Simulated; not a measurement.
A first try at a test of scalar relativity of ClGa (charge +1), using the program's Python interface.

The script, `clga.py`:
```python
'''ClGa(+) with and without the spin-free two-component Hamiltonian.'''

import warnings

import dft as az
import numpy as np

XC = 'PBE'
NET_CHARGE = 1


def main() -> None:
    warnings.simplefilter('ignore', az.DeckWarning)

    geometry_ang = [
        ('Ga', (0.0, 0.0, 0.0)),
        ('Cl', (0.0, 0.0, 0.0)),
    ]
    mol = az.Crystal.molecule()
    for symbol, xyz in geometry_ang:
        mol = mol.atom(symbol, xyz)

    base = (
        mol.calculation()
        .functional(XC)
        .charge(NET_CHARGE)
        .spin('collinear', total=1)  # two spin channels
        .forces()
    )
    # a set contracted for a scalar-relativistic Hamiltonian goes with the relativistic run
    sets = {'none': 'cc-pVTZ', 'scalar': 'cc-pVTZ-DK'}
    found = {kind: base.basis(gaussian=basis).pseudopotentials(relativity=kind).run(threads=1, backend='cpu').report for kind, basis in sets.items()}
    for kind, each in found.items():
        dipole = 4.803205 * np.linalg.norm(each['charge_distribution']['dipole_moment_e_ang'])
        print(f'{kind:7s} E = {each["free_energy_ev"]:.4f} eV  dipole {dipole:.3f} D  largest force component {np.abs(each["forces_ev_ang"]).max():.4f} eV/A')
    print(f'relativity lowers the total energy by {found["none"]["free_energy_ev"] - found["scalar"]["free_energy_ev"]:.3f} eV')


if __name__ == '__main__':
    main()
```

```console
$ python clga.py
Traceback (most recent call last):
  File "clga.py", line 40, in <module>
    main()
    ~~~~^^
  File "clga.py", line 32, in main
    found = {kind: base.basis(gaussian=basis).pseudopotentials(relativity=kind).run(threads=1, backend='cpu').report for kind, basis in sets.items()}
                   ~~~~~~~~~~~~~~~~~~~~~~~~~~~~~~~~~~~~~~~~~~~~~~~~~~~~~~~~~~~~~~~~^^^^^^^^^^^^^^^^^^^^^^^^^^
  ...
dft.GaussianBasisError: two nuclei lie on one point
$ echo $?
1
```
(Library frames cut from the traceback.)

What is wrong, and how is it mended?

The change:

```diff
--- before
+++ after
@@ -16,3 +16,3 @@
         ('Ga', (0.0, 0.0, 0.0)),
-        ('Cl', (0.0, 0.0, 0.0)),
+        ('Cl', (0.0, 0.0, 2.275)),
     ]
```

The mended script runs so:

```console
$ python clga.py
none    E = -64881.0183 eV  dipole 3.235 D  largest force component 1.3230 eV/A
scalar  E = -65437.1352 eV  dipole 3.100 D  largest force component 1.1832 eV/A
relativity lowers the total energy by 556.117 eV
```

Total energies depend on the basis set; only differences at equal settings carry meaning. The geometry is a force-field or estimated start, not a minimum of this method. The basis set changes with the Hamiltonian (a set recontracted for scalar relativity), and most of the change in the total lies in the cores. The run takes the species as open-shell (spin multiplicity 2), which needn't be its ground state. An ion's dipole depends on the origin; the program takes it about the centre of nuclear charge. The spin state was assumed, and another may lie lower. The whole script took 7.2 s on 1 thread of Arm Neoverse V2, with other jobs on the host, peak memory 0.21 GiB.
